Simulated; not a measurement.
**CaH+: geometry and frequencies at several levels**

The task here is to estimate one member of a computed series from the others.

Program: an electronic-structure code. Level of theory: the levels named in each step. These are calculated values, not measurements.

### The structure to begin with

Bond lengths: Ca1–H2 1.836 Å.

As a file:

```xyz
2

Ca    0.0000    0.0000    0.0000
H     0.0000    0.0000    1.8358
```

Set-up of the first run:

Input file input.yaml:

```yaml
crystal:
  periodic: [false, false, false]
  atoms:
    - { symbol: Ca, position_ang: [0.0, 0.0, -0.02420467] }
    - { symbol: H, position_ang: [0.0, 0.0, 1.85998467] }
total_charge: 1
basis:
  gaussian: { orbitals: STO-3G }
hamiltonian:
  xc: hf
relax:
  f_tol: 0.002
  max_steps: 150
```

The run is started by

```sh
> dft run input.yaml --threads 1 --pin off --max-ram 2560MiB --backend cpu --events-out ev --progress --plain --runs-dir out
```

Among the steps run: Relaxation, HF/STO-3G; Frequencies, HF/STO-3G; Relaxation, HF/def2-SVP; Frequencies, HF/def2-SVP; Relaxation, LDA/def2-SVP; Frequencies, LDA/def2-SVP; Relaxation, PBE-D4/def2-SVP; Frequencies, PBE-D4/def2-SVP.

One table of the session follows, with a row left open; its other results are not shown here.

| level | Ca1–H2 (Å) | rotational constants (MHz) | highest frequency (cm⁻¹) |
| --- | --- | --- | --- |
| HF/STO-3G | 1.9977 | 128820 | 1749 |
| HF/def2-SVP | 1.9362 | 137130 | 1487 |
| LDA/def2-SVP | ? | ? | ? |
| PBE-D4/def2-SVP | 1.8842 | 144810 | 1475 |

**Question.** Estimate the row for LDA/def2-SVP.

**Answer.** Ca1–H2 (Å): 1.8789; rotational constants (MHz): 145630; highest frequency (cm⁻¹): 1477. In the column «Ca1–H2 (Å)» it is the lowest.

Constants are for the commonest isotopes at the equilibrium geometry; times are CPU times of the relaxations.

Cost: 9 timed runs behind this (inputs of 2 atoms) took 0.52 to 4.8 s of wall time each (median 1.5 s), on one thread of Arm Neoverse V2. Among them: PBE-D4/def2-SVP relaxation, 0.61 s; LDA/def2-SVP relaxation, 1.5 s; LDA/def2-SVP vibrational analysis, 3.8 s; PBE-D4/def2-SVP vibrational analysis, 4.8 s. This isn't a like-for-like benchmark. The hosts were shared with other jobs. The program was a development build.
